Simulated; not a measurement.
# GeOs4: from a guess to a relaxed structure, part 2 of 2

The task: take a trial cell of GeOs4 to zero force and stress.

DFT PBE, scalar-relativistic, plane waves, PAW. The steps go on from the part before.

## Step 4: Spin check on a coarse mesh

File input.yaml:

```yaml
crystal:
  lattice:
    - [-2.7814680863, 2.7814680863, 2.7814680863]
    - [2.7814680863, -2.7814680863, 2.7814680863]
    - [2.7814680863, 2.7814680863, -2.7814680863]
  atoms:
    - { symbol: Ge, position: [0.0, 0.0, 0.0] }
    - { symbol: Os, position: [0.5, 0.5, 0.5], spin: 1.0 }
    - { symbol: Os, position: [0.5, 0.0, 0.0], spin: 1.0 }
    - { symbol: Os, position: [0.0, 0.0, 0.5], spin: 1.0 }
    - { symbol: Os, position: [0.0, 0.5, 0.0], spin: 1.0 }
basis:
  ecutwfc: 420
kpoints:
  mp_grid: { grid: [4, 4, 4] }
hamiltonian:
  xc: pbe
scf:
  occupations: { method: gaussian, width: 0.1 }
  lower_state_search: "off"
output:
  forces: true
  stress: true
  eigenvalues: true
  populations: true
magnetization:
  spin_polarized: true
```

The run is started by

```console
$ dft run input.yaml --threads 1 --pin off --max-ram 2560MiB --backend cpu --events-out ev --progress --plain --runs-dir out
```

The log of the run, shortened:

```text
[...]
SCF converged after 19 iterations
Magnetization: -0.0001 μB (39.0000 up, 39.0000 down)
Absolute magnetization: 0.0001 μB (∫|ρ↑−ρ↓|, with the PAW one-centre terms)
Spin contamination: 0.0000 ħ² per cell (⟨S²⟩ above its minimum at these occupations)
[...]
        0.000000      -0.153219      -0.000000
       -0.000000       0.000000      -0.153219
  P = ⅓ Tr σ = -0.1532 GPa (-1.532 kbar)
--- Band table (eV; the first three rows and the last of 16) ---
[...]
--- Löwdin populations: 5 sites ---
  site symbol       q [e]    m [muB]
     0     Ge     14.3575    -0.0000
     1     Os     15.7708    -0.0000
     2     Os     15.7708    -0.0000
     3     Os     15.7708    -0.0000
     4     Os     15.7708    -0.0000
  spilling = 0.007169 (of n_electrons = 78.000000)
```

Run time: 9.9 s. Hardware: 1 thread of Arm Neoverse V2, shared host; peak memory 0.38 GiB.

Per atom:

| atom | Löwdin electrons |
| --- | --- |
| Ge1 | 14.36 |
| Os2 | 15.77 |
| Os3 | 15.77 |
| Os4 | 15.77 |
| Os5 | 15.77 |

The Löwdin counts miss 0.56 of the 78 electrons, which the atomic orbitals do not span, so they are no charges.

The same cell is solved with trial moments on Os. The largest site moment that stays is 0.00 μB and the cell's total 0.00 μB. The workflow keeps spin only above 0.25 μB on a site, so the next run goes without spin.

## Step 5: Relaxation on the finer mesh

The end of the coarse run is made exact in the group found at a tolerance of 0.06 Å and reduced to its primitive cell.

File input.yaml:

```yaml
crystal:
  lattice:
    - [-2.7814680863, 2.7814680863, 2.7814680863]
    - [2.7814680863, -2.7814680863, 2.7814680863]
    - [2.7814680863, 2.7814680863, -2.7814680863]
  atoms:
    - { symbol: Ge, position: [0.0, 0.0, 0.0] }
    - { symbol: Os, position: [0.5, 0.5, 0.5] }
    - { symbol: Os, position: [0.5, 0.0, 0.0] }
    - { symbol: Os, position: [0.0, 0.0, 0.5] }
    - { symbol: Os, position: [0.0, 0.5, 0.0] }
basis:
  ecutwfc: 420
kpoints:
  mp_grid: { grid: [10, 10, 10] }
hamiltonian:
  xc: pbe
scf:
  occupations: { method: gaussian, width: 0.1 }
output:
  forces: true
  stress: true
  eigenvalues: true
relax:
  adjacent_minimum: "off"
  f_tol: 0.01
  max_steps: 80
  cell: { stress_tol: 0.05 }
```

The run is started by

```console
$ dft run input.yaml --threads 1 --pin off --max-ram 2560MiB --backend cpu --events-out ev --progress --plain --runs-dir out
```

The log of the run:

```text
Warning: RAYON_NUM_THREADS=1 ignored (pool sized by the plan → 1); use --threads N
Engine: dft, aarch64-unknown-linux-gnu
Pseudopotentials: kind: paw
Pseudopotential: Ge, paw, valence charge 14, recommended cutoff 420 eV (normal), Ge.paw
Pseudopotential: Os, paw, valence charge 16, recommended cutoff 420 eV (normal), Os.paw
Functional definition: PBE
  parameter kappa = 0.804
  parameter beta = 0.06672455060314922
  exchange = pbe_x(kappa = kappa, mu = beta*pi^2/3)
  correlation = pbe_c(beta = beta)
Crystal: 5 atoms, lattice volume = 86.076 Å³
Basis set: ecut = 420 eV, 1721 PW (Γ), exchange–correlation on 72×72×72 points (8 copies of the dense FFT grid, shifted against one another)
Bands: 47, of which v1, the nominal top of the filled ones, is band 39 counted from 1 (38 counted from 0)
Symmetry: 48 space group operations
Space group: Im-3m (ITA 229), of the structure as read, at distance tolerance 4.4e-5 Å
k-points: 47 of 1000
Non-local potential: Ge, projectors of the file, l = 0: 2, l = 1: 2, l = 2: 3, l = 3: 1
Non-local potential: Os, projectors of the file, l = 0: 3, l = 1: 2, l = 2: 2, l = 3: 1
PAW form: soft (Blöchl's): semilocal exchange-correlation on the pseudo side does not see the compensation charge
PAW one-centre angular grid: Ge, 590 points (default); XC on 64 Gauss nodes
PAW one-centre angular grid: Os, 590 points (default); XC on 64 Gauss nodes
Initial density: superposition of atomic densities (neutral atoms: chi_scale 0, normalization atom), corrected by the library's trained network
Initial wavefunctions: pseudopotential atomic-orbital guess
Functional: x = pbe(κ = 0.804, μ = 0.2195149727645171), c = pbe(β = 0.06672455060314922)
SCF iter   1: F=—  HF=-49825.429572 eV  |F-HF|=—  |Δ(HF+E_count)|=         —  Δρ=6.51e-3  dr2=4.31e-2  ethr=1.77e-3  ⟨swp⟩=5.7  Hψ=7521  notcnv=0
preconditioner: auto → Kerker (q_TF=auto, 2.684 Å⁻¹)  [metal: Δε(μ)=0.003 eV  Ē_g=9.975 eV  σ=0.100 eV  W_gap=0.02  n_scr=18 (ndim 8)  ℏωp=27.1 eV  f_vac=0.001  D(μ)=7.89/eV (n_scr^D=86)]
SCF iter   2: F=—  HF=-49825.423435 eV  |F-HF|=—  |Δ(HF+E_count)|=   6.14e-3  Δρ=3.46e-3  dr2=1.49e-2  ethr=5.52e-5  ⟨swp⟩=1.6  Hψ=2656  notcnv=0
SCF iter   3: F=—  HF=-49825.420942 eV  |F-HF|=—  |Δ(HF+E_count)|=   2.49e-3  Δρ=6.79e-4  dr2=4.02e-4  ethr=1.92e-5  ⟨swp⟩=2.0  Hψ=2961  notcnv=0
SCF iter   4: F=—  HF=-49825.420989 eV  |F-HF|=—  |Δ(HF+E_count)|=   4.74e-5  Δρ=2.40e-4  dr2=3.52e-5  ethr=5.15e-7  ⟨swp⟩=2.0  Hψ=3151  notcnv=0
SCF iter   5: F=—  HF=-49825.420970 eV  |F-HF|=—  |Δ(HF+E_count)|=   1.97e-5  Δρ=1.01e-4  dr2=8.40e-6  ethr=4.51e-8  ⟨swp⟩=2.0  Hψ=2882  notcnv=0
SCF iter   6: F=—  HF=-49825.420973 eV  |F-HF|=—  |Δ(HF+E_count)|=   3.26e-6  Δρ=3.19e-5  dr2=1.48e-6  ethr=1.08e-8  ⟨swp⟩=2.0  Hψ=3210  notcnv=0
SCF iter   7: F=—  HF=-49825.420973 eV  |F-HF|=—  |Δ(HF+E_count)|=   1.01e-7  Δρ=7.46e-6  dr2=1.16e-7  ethr=1.90e-9  ⟨swp⟩=2.0  Hψ=2882  notcnv=0
SCF iter   8: F=-49825.420973 eV  HF=-49825.420973 eV  |F-HF|=6.98e-10  |Δ(HF+E_count)|=   1.34e-8  Δρ=1.75e-6  dr2=3.26e-9  ethr=1.28e-10  ⟨swp⟩=7.6  Hψ=7537  notcnv=0
SCF 1 converged in 8 iterations: F = -49825.420973 eV  dr2 = 3.26e-9
relax step   1: F+E_penalty+E_count = -49825.42097275 eV  Δ(F+E_penalty+E_count) = +0.000e0 eV  max|allowed force component| = 1.220e-29 eV/Å  Δτ_max = 0.0000 Å  P = +0.565 GPa  Ω = 86.076 Å³  (8 SCF iters, dr2 threshold 1.00e-7 eV, accepted)
Crystal: 5 atoms, lattice volume = 86.471 Å³
Initial density: handed on by an earlier stage of this run
Initial wavefunctions: those handed on with the density
iter 1 solved again at ethr=1.58e-7 eV; its pass at ethr=3.10e-3 eV (dr2=1.23e-4 eV) is discarded
SCF iter   1: F=—  HF=-49825.420973 eV  |F-HF|=—  |Δ(HF+E_count)|=         —  Δρ=2.83e-4  dr2=1.33e-4  ethr=1.58e-7  ⟨swp⟩=2.0  Hψ=8704  notcnv=0
preconditioner: auto → Kerker (q_TF=auto, 2.682 Å⁻¹)  [metal: Δε(μ)=0.008 eV  Ē_g=9.889 eV  σ=0.100 eV  W_gap=0.05  n_scr=18 (ndim 8)  ℏωp=27.1 eV  f_vac=0.000  D(μ)=7.98/eV (n_scr^D=86)]
SCF iter   2: F=—  HF=-49825.420948 eV  |F-HF|=—  |Δ(HF+E_count)|=   2.59e-5  Δρ=1.60e-4  dr2=5.14e-5  ethr=1.58e-7  ⟨swp⟩=1.0  Hψ=2209  notcnv=0
SCF iter   3: F=—  HF=-49825.420936 eV  |F-HF|=—  |Δ(HF+E_count)|=   1.19e-5  Δρ=5.84e-5  dr2=5.77e-6  ethr=6.59e-8  ⟨swp⟩=2.1  Hψ=2958  notcnv=0
SCF iter   4: F=—  HF=-49825.420934 eV  |F-HF|=—  |Δ(HF+E_count)|=   2.11e-6  Δρ=2.60e-5  dr2=9.01e-7  ethr=7.40e-9  ⟨swp⟩=2.0  Hψ=3169  notcnv=0
iter 5 did not close the SCF: its close was put off for the readings that it lacked (scf_convergence_deferred on its scf_iter line)
SCF iter   5: F=-49825.420933 eV  HF=-49825.420933 eV  |F-HF|=9.99e-9  |Δ(HF+E_count)|=   1.77e-7  Δρ=7.20e-6  dr2=4.24e-8  ethr=1.16e-9  ⟨swp⟩=2.0  Hψ=3282  notcnv=0
SCF iter   6: F=-49825.420933 eV  HF=-49825.420933 eV  |F-HF|=8.73e-10  |Δ(HF+E_count)|=   1.41e-8  Δρ=1.58e-6  dr2=2.62e-9  ethr=5.44e-11  ⟨swp⟩=1.6  Hψ=6044  notcnv=0
SCF 2 converged in 6 iterations: F = -49825.420933 eV  dr2 = 2.62e-9
relax step   2: F+E_penalty+E_count = -49825.42093334 eV  Δ(F+E_penalty+E_count) = +3.941e-5 eV  max|allowed force component| = 1.670e-29 eV/Å  Δτ_max = 0.0000 Å  P = -0.466 GPa  Ω = 86.471 Å³  energy of the carried Pulay correction = -1.556e-4 eV  (6 SCF iters, dr2 threshold 5.00e-7 eV, accepted)
Crystal: 5 atoms, lattice volume = 86.292 Å³
iter 1 solved again at ethr=3.20e-8 eV; its pass at ethr=3.10e-3 eV (dr2=2.50e-5 eV) is discarded
SCF iter   1: F=—  HF=-49825.421278 eV  |F-HF|=—  |Δ(HF+E_count)|=         —  Δρ=1.28e-4  dr2=2.69e-5  ethr=3.20e-8  ⟨swp⟩=2.0  Hψ=8702  notcnv=0
preconditioner: auto → Kerker (q_TF=auto, 2.683 Å⁻¹)  [metal: Δε(μ)=0.008 eV  Ē_g=9.906 eV  σ=0.100 eV  W_gap=0.05  n_scr=18 (ndim 8)  ℏωp=27.1 eV  f_vac=0.000  D(μ)=7.95/eV (n_scr^D=86)]
SCF iter   2: F=—  HF=-49825.421269 eV  |F-HF|=—  |Δ(HF+E_count)|=   9.13e-6  Δρ=7.21e-5  dr2=1.04e-5  ethr=3.20e-8  ⟨swp⟩=1.0  Hψ=2209  notcnv=0
SCF iter   3: F=—  HF=-49825.421266 eV  |F-HF|=—  |Δ(HF+E_count)|=   2.42e-6  Δρ=2.62e-5  dr2=1.16e-6  ethr=1.33e-8  ⟨swp⟩=2.1  Hψ=2960  notcnv=0
iter 4 did not close the SCF: its close was put off for the readings that it lacked (scf_convergence_deferred on its scf_iter line)
SCF iter   4: F=-49825.421266 eV  HF=-49825.421266 eV  |F-HF|=8.36e-8  |Δ(HF+E_count)|=   4.33e-7  Δρ=1.16e-5  dr2=1.81e-7  ethr=1.49e-9  ⟨swp⟩=2.0  Hψ=3177  notcnv=0
iter 5 did not close the SCF: its close was put off for the readings that it lacked (scf_convergence_deferred on its scf_iter line)
SCF iter   5: F=-49825.421266 eV  HF=-49825.421266 eV  |F-HF|=1.94e-9  |Δ(HF+E_count)|=   3.78e-8  Δρ=3.20e-6  dr2=8.40e-9  ethr=2.32e-10  ⟨swp⟩=2.0  Hψ=3283  notcnv=0
SCF iter   6: F=-49825.421266 eV  HF=-49825.421266 eV  |F-HF|=1.96e-10  |Δ(HF+E_count)|=   2.92e-9  Δρ=7.06e-7  dr2=5.25e-10  ethr=1.08e-11  ⟨swp⟩=1.0  Hψ=5468  notcnv=0
SCF 3 converged in 6 iterations: F = -49825.421266 eV  dr2 = 5.25e-10
relax step   3: F+E_penalty+E_count = -49825.42126594 eV  Δ(F+E_penalty+E_count) = -3.326e-4 eV  max|allowed force component| = 7.552e-29 eV/Å  Δτ_max = 0.0000 Å  P = -0.002 GPa  Ω = 86.292 Å³  energy of the carried Pulay correction = -8.517e-5 eV  (6 SCF iters, dr2 threshold 5.00e-7 eV, accepted)
Initial wavefunctions: pseudopotential atomic-orbital guess (no wavefunctions were taken with the density)
iter 1 solved again at ethr=2.21e-7 eV; its pass at ethr=3.10e-3 eV (dr2=1.72e-4 eV) is discarded
SCF iter   1: F=—  HF=-49825.421086 eV  |F-HF|=—  |Δ(HF+E_count)|=         —  Δρ=2.73e-4  dr2=1.33e-6  ethr=2.21e-7  ⟨swp⟩=3.4  Hψ=12352  notcnv=0
preconditioner: auto → Kerker (q_TF=auto, 2.683 Å⁻¹)  [metal: Δε(μ)=0.008 eV  Ē_g=9.905 eV  σ=0.100 eV  W_gap=0.05  n_scr=18 (ndim 8)  ℏωp=27.1 eV  f_vac=0.000  D(μ)=7.95/eV (n_scr^D=86)]
SCF iter   2: F=—  HF=-49825.421294 eV  |F-HF|=—  |Δ(HF+E_count)|=   2.09e-4  Δρ=1.39e-4  dr2=3.43e-7  ethr=1.70e-9  ⟨swp⟩=2.0  Hψ=2964  notcnv=0
SCF iter   3: F=—  HF=-49825.421368 eV  |F-HF|=—  |Δ(HF+E_count)|=   7.36e-5  Δρ=7.50e-7  dr2=2.42e-10  ethr=4.39e-10  ⟨swp⟩=1.0  Hψ=2209  notcnv=0
iter 4 did not close the SCF: its close was put off for the readings that it lacked (scf_convergence_deferred on its scf_iter line)
SCF iter   4: F=-49825.421368 eV  HF=-49825.421368 eV  |F-HF|=0.00e0  |Δ(HF+E_count)|=  5.82e-10  Δρ=2.49e-7  dr2=3.64e-11  ethr=1.00e-12  ⟨swp⟩=2.1  Hψ=3744  notcnv=0
iter 5 did not close the SCF: its close was put off for the readings that it lacked (scf_convergence_deferred on its scf_iter line)
SCF iter   5: F=-49825.421368 eV  HF=-49825.421368 eV  |F-HF|=3.64e-11  |Δ(HF+E_count)|=  1.46e-11  Δρ=1.21e-7  dr2=8.46e-12  ethr=1.00e-12  ⟨swp⟩=1.0  Hψ=2209  notcnv=0
iter 6 did not close the SCF: its close was put off for the readings that it lacked (scf_convergence_deferred on its scf_iter line)
SCF iter   6: F=-49825.421368 eV  HF=-49825.421368 eV  |F-HF|=1.46e-11  |Δ(HF+E_count)|=  3.64e-11  Δρ=2.29e-8  dr2=3.31e-13  ethr=1.00e-12  ⟨swp⟩=1.0  Hψ=2209  notcnv=0
iter 7 did not close the SCF: its close was put off for the readings that it lacked (scf_convergence_deferred on its scf_iter line)
SCF iter   7: F=-49825.421368 eV  HF=-49825.421368 eV  |F-HF|=1.46e-11  |Δ(HF+E_count)|=  7.28e-12  Δρ=6.30e-9  dr2=3.95e-14  ethr=1.00e-12  ⟨swp⟩=1.0  Hψ=2209  notcnv=0
SCF iter   8: F=-49825.421368 eV  HF=-49825.421368 eV  |F-HF|=1.46e-11  |Δ(HF+E_count)|=    0.00e0  Δρ=2.04e-9  dr2=3.13e-15  ethr=1.00e-12  ⟨swp⟩=1.2  Hψ=4676  notcnv=0
SCF 4 converged in 8 iterations: F = -49825.421368 eV  dr2 = 3.13e-15
relax step   4: F+E_penalty+E_count = -49825.42136802 eV  Δ(F+E_penalty+E_count) = -1.021e-4 eV  max|allowed force component| = 7.342e-29 eV/Å  Δτ_max = 0.0000 Å  P = -0.004 GPa  Ω = 86.292 Å³  stress off target by 3.69e-3 GPa  SCF on the basis re-selected at this cell (its energy is not comparable with the rows above)  (8 SCF iters)
basis re-selected at this cell: Δ(F+E_penalty+E_count) = -1.021e-4 eV, ΔP = -0.001 GPa vs the last step (what re-selecting the basis moved, of the pressure what is left beyond the Pulay correction that the steps carried, after the strain that the cell walked since its last selection, with what the two solves' SCF thresholds leave and, on support functions, any second-order correction that the steps lacked; it is no measure of the basis error at this ecutwfc). This SCF's stress stands 3.69e-3 GPa from its target on what of the cell is left free (relax.cell.stress_tol is 5.00e-2 GPa) and its largest allowed force component is 7.34e-29 eV/Å (relax.f_tol is 1.00e-2 eV/Å): within both
SCF converged after 8 iterations
Free energy (F): -49825.421368 eV
Harris-Foulkes:  -49825.421368 eV  (|F-HF|=1.46e-11)
Internal energy: -49825.381624 eV  (E = F + TS)
E sigma→0 (E₀):  -49825.401496 eV
Entropy (-TS):   -0.039744 eV (-7.949 meV/atom)
Fermi energy:    18.057440 eV
--- Per-component energies (eV) ---
  E_band       = -722.844889
  E_kinetic    = 2362.516969
  E_local      = -6908.588434  (includes V_loc(G=0)·N_el)
  E_nonlocal   = 415.148093
  E_hartree    = 2878.845168
  E_xc         = -1138.075130
  E_vxc        = -1194.851912  (∫ρ·V_xc dr)
  E_paw        = -38069.315703  (= ΣΔE_a)
  E_vpaw       = -1154.759956  (= ΣTr[D̂ρ^β])
  E_aug_tail   = 0.000017  (compensation charges beyond the density's cutoff)
  E_ewald      = -9365.912604
  E_smearing   = -0.039744  (= −TS)
  E_closure    = 0.000000  (closes the sum)
  Σ components = -49825.421368   (vs F -49825.421368, Δ=0.00e0)
--- Forces (eV/Å), atoms counted from 1 ---
  atom   1  Ge    -0.00000000     0.00000000     0.00000000
  atom   2  Os     0.00000000     0.00000000     0.00000000
  atom   3  Os     0.00000000    -0.00000000     0.00000000
  atom   4  Os     0.00000000     0.00000000    -0.00000000
  atom   5  Os     0.00000000    -0.00000000    -0.00000000
  max |Σ_I F_I| component: 3.18e-28 eV/Å
--- Stress (GPa, compression-positive) ---
       -0.003688       0.000000      -0.000000
        0.000000      -0.003688       0.000000
        0.000000       0.000000      -0.003688
  P = ⅓ Tr σ = -0.0037 GPa (-0.037 kbar)
--- Band table (eV; the first three rows and the last of 47) ---
  k-point 0: bands = ["-67.7740", "-67.7282", "-67.7282", "-67.7282", "-27.4661", "-27.4661", "-27.4661", "-27.3486", "-27.3486", "-27.3486", "-27.0196", "-27.0023", "-27.0023", "-27.0023", "-26.8975", "-26.8975", "-6.1657", "-6.1657", "-6.1657", "-6.0792", "-6.0792", "5.7038", "11.9199", "13.0667", "13.0667", "13.7523", "13.7523", "14.1977", "14.1977", "14.1977", "16.6285", "16.6285", "16.6285", "17.1933", "17.1933", "17.1933", "17.7786", "17.7786", "17.7786", "19.3763", "19.3763", "19.3763", "21.1235", "21.1235", "21.1235", "21.8532", "21.8532"]
  k-point 1: bands = ["-67.7729", "-67.7293", "-67.7282", "-67.7282", "-27.4628", "-27.4619", "-27.4547", "-27.3443", "-27.3439", "-27.3376", "-27.0285", "-27.0126", "-27.0117", "-27.0004", "-26.9086", "-26.9022", "-6.1653", "-6.1631", "-6.1605", "-6.0787", "-6.0786", "5.8084", "12.0105", "13.1045", "13.1263", "13.8116", "13.8341", "14.0053", "14.1109", "14.2907", "16.0764", "16.1003", "16.4612", "17.1533", "17.5489", "17.6510", "17.7525", "17.8312", "18.0647", "19.2386", "19.3090", "19.3142", "20.4588", "20.5429", "21.1591", "21.5159", "22.3419"]
  k-point 2: bands = ["-67.7696", "-67.7325", "-67.7282", "-67.7282", "-27.4548", "-27.4518", "-27.4217", "-27.3300", "-27.3283", "-27.3056", "-27.0562", "-27.0418", "-27.0388", "-26.9947", "-26.9407", "-26.9141", "-6.1645", "-6.1563", "-6.1470", "-6.0772", "-6.0771", "6.1082", "12.2202", "13.1501", "13.2108", "13.6282", "13.7859", "14.0017", "14.0771", "14.5657", "15.4863", "15.7925", "16.1097", "16.9968", "17.6376", "17.7280", "17.7563", "17.8365", "18.4964", "18.8871", "19.0902", "19.1326", "19.5562", "20.0086", "20.9494", "21.4213", "22.7809"]
  k-point 46: bands = ["-67.7509", "-67.7509", "-67.7509", "-67.7057", "-27.5731", "-27.3971", "-27.3971", "-27.3688", "-27.3688", "-27.3688", "-27.0067", "-27.0067", "-27.0067", "-26.9323", "-26.9323", "-26.9323", "-6.1090", "-6.1090", "-6.1090", "-6.0679", "-6.0679", "9.1671", "10.6896", "10.6896", "10.6896", "14.0498", "14.0498", "14.0498", "14.1375", "14.1375", "14.1375", "16.6063", "16.6063", "16.6063", "17.2657", "17.2657", "17.3687", "17.3687", "17.3687", "19.0159", "19.7646", "19.7646", "21.2829", "21.2829", "22.4413", "22.4413", "22.4413"]
--- Relaxed structure (3 steps of the walk, 3 accepted, 1 SCFs on fresh bases) ---
  F+E_penalty+E_count = -49825.42136802 eV   max|allowed force component| = 7.342e-29 eV/Å   (the final SCF, on the basis selected at the relaxed cell)
  cell:  # Å, volume = 86.2920 Å³
    - [-2.7837920157319944, 2.7837920157319944, 2.7837920157319944]
    - [2.7837920157319944, -2.7837920157319944, 2.7837920157319944]
    - [2.7837920157319944, 2.7837920157319944, -2.7837920157319944]
  atoms:
    - { symbol: Ge, position: [1.131485284370853e-36, -5.2232504346976733e-48, 1.672434424306808e-36] }
    - { symbol: Os, position: [0.49999999999999994, 0.49999999999999994, 0.49999999999999994] }
    - { symbol: Os, position: [0.49999999999999994, 0.0, 0.0] }
    - { symbol: Os, position: [0.0, 0.0, 0.49999999999999994] }
    - { symbol: Os, position: [0.0, 0.49999999999999994, 0.0] }
```

It took 39 s on 1 thread of Arm Neoverse V2, shared host; peak memory 0.45 GiB.

Step by step:

```csv
step,E - E(step 1) (eV/cell),largest force component (eV/Å),pressure (GPa),volume (Å³)
1,0.0000,0.0000,0.57,86.08
2,0.0000,0.0000,-0.47,86.47
3,-0.0003,0.0000,0.00,86.29
4,-0.0004,0.0000,0.00,86.29
```

Step 1 is the start. Step 4 repeats the geometry before it on a plane-wave basis chosen anew for that cell, so its energy need not be comparable with the rows above.

Lengths and angles in the start's conventional setting:

|  | before | after | change |
| --- | --- | --- | --- |
| a (Å) | 5.563 | 5.568 | +0.1 % |
| b (Å) | 5.563 | 5.568 | +0.1 % |
| c (Å) | 5.563 | 5.568 | +0.1 % |
| volume (Å³/atom) | 17.22 | 17.26 | +0.3 % |
| shortest distance (Å) | 2.409 | 2.411 | +0.1 % |
| space group (0.01 Å) | Im-3m | Im-3m | same |

The run keeps the 48 symmetry operations of the start, so it could not have lowered the symmetry.

## Step 6: Variant: xc lda, chi_scale 0.0

File input.yaml:

```yaml
crystal:
  lattice:
    - [-2.7837920157, 2.7837920157, 2.7837920157]
    - [2.7837920157, -2.7837920157, 2.7837920157]
    - [2.7837920157, 2.7837920157, -2.7837920157]
  atoms:
    - { symbol: Ge, position: [0.0, 0.0, 0.0] }
    - { symbol: Os, position: [0.5, 0.5, 0.5] }
    - { symbol: Os, position: [0.5, 0.0, 0.0] }
    - { symbol: Os, position: [0.0, 0.0, 0.5] }
    - { symbol: Os, position: [0.0, 0.5, 0.0] }
basis:
  ecutwfc: 420
kpoints:
  mp_grid: { grid: [10, 10, 10] }
hamiltonian:
  xc: lda
scf:
  occupations: { method: gaussian, width: 0.1 }
  initial_density: { chi_scale: 0.0 }
output:
  forces: true
  eigenvalues: true
  stress: true
```

The run is started by

```console
$ dft run input.yaml --threads 1 --pin off --max-ram 2560MiB --backend cpu --events-out ev --progress --plain --runs-dir out
```

The log of the run, shortened:

```text
Warning: RAYON_NUM_THREADS=1 ignored (pool sized by the plan → 1); use --threads N
[...]
Pseudopotentials: kind: paw
Pseudopotential: Ge, paw, valence charge 14, recommended cutoff 420 eV (normal), Ge.paw
Pseudopotential: Os, paw, valence charge 16, recommended cutoff 420 eV (normal), Os.paw
Functional definition: SPW92
[...]
Crystal: 5 atoms, lattice volume = 86.292 Å³
Basis set: ecut = 420 eV, 1721 PW (Γ)
[...]
  atom   2  Os     0.00000000     0.00000000     0.00000000
  atom   3  Os     0.00000000    -0.00000000    -0.00000000
  atom   4  Os     0.00000000     0.00000000    -0.00000000
  atom   5  Os     0.00000000    -0.00000000     0.00000000
[...]
--- Stress (GPa, compression-positive) ---
      -11.675466       0.000000       0.000000
        0.000000     -11.675466      -0.000000
        0.000000       0.000000     -11.675466
  P = ⅓ Tr σ = -11.6755 GPa (-116.755 kbar)
--- Band table (eV; the first three rows and the last of 47) ---
[...]
```

It took 9.5 s on 1 thread of Arm Neoverse V2, shared host; peak memory 0.41 GiB.

| run | ending | energy change | pressure (GPa) | gap (eV) | force (eV/Å) | cycles | time |
| --- | --- | --- | --- | --- | --- | --- | --- |
| step 5 | converged | - | 0.0 | 0.00 | 0.00 | - | 39 s |
| variant | converged | not comparable | -11.7 | 0.00 | 0.00 | 8 | 9.5 s |

After a change of functional the difference of the totals has no physical meaning; the pressure goes from 0.0 to -11.7 GPa. At this fixed cell a lower pressure means that this functional prefers a smaller volume than the reference.

## Step 7: Summary of results

The summary covers parts 1 to 2. Changes of volume or cell count from the first structure of part 1.

| quantity | value |
| --- | --- |
| symmetry at the end (tolerance 0.05 Å) | space group Im-3m (No. 229) |
| conventional cell | a = 5.568 Å, b = 5.568 Å, c = 5.568 Å, α = 90.00°, β = 90.00°, γ = 90.00° |
| volume | 17.26 Å³/atom |
| energy over the elements | +1.55 eV/atom |
| gap on the mesh | none (metal) |

**Reading.** The symmetry goes from space group I-43m (No. 217) to space group Im-3m (No. 229), and the volume per atom shrinks by 13.0 % from the first guess. The formation energy is positive, so the separate elements lie lower. No finished test with a distortion of lower symmetry is shown, so the end may be a saddle point. These runs have no spin-orbit coupling; with Os it would split and shift bands. Where forces pass 15 eV/Å atoms stand far too close, the PAW spheres overlap strongly and those numbers are rough. Other magnetic orders were not searched.
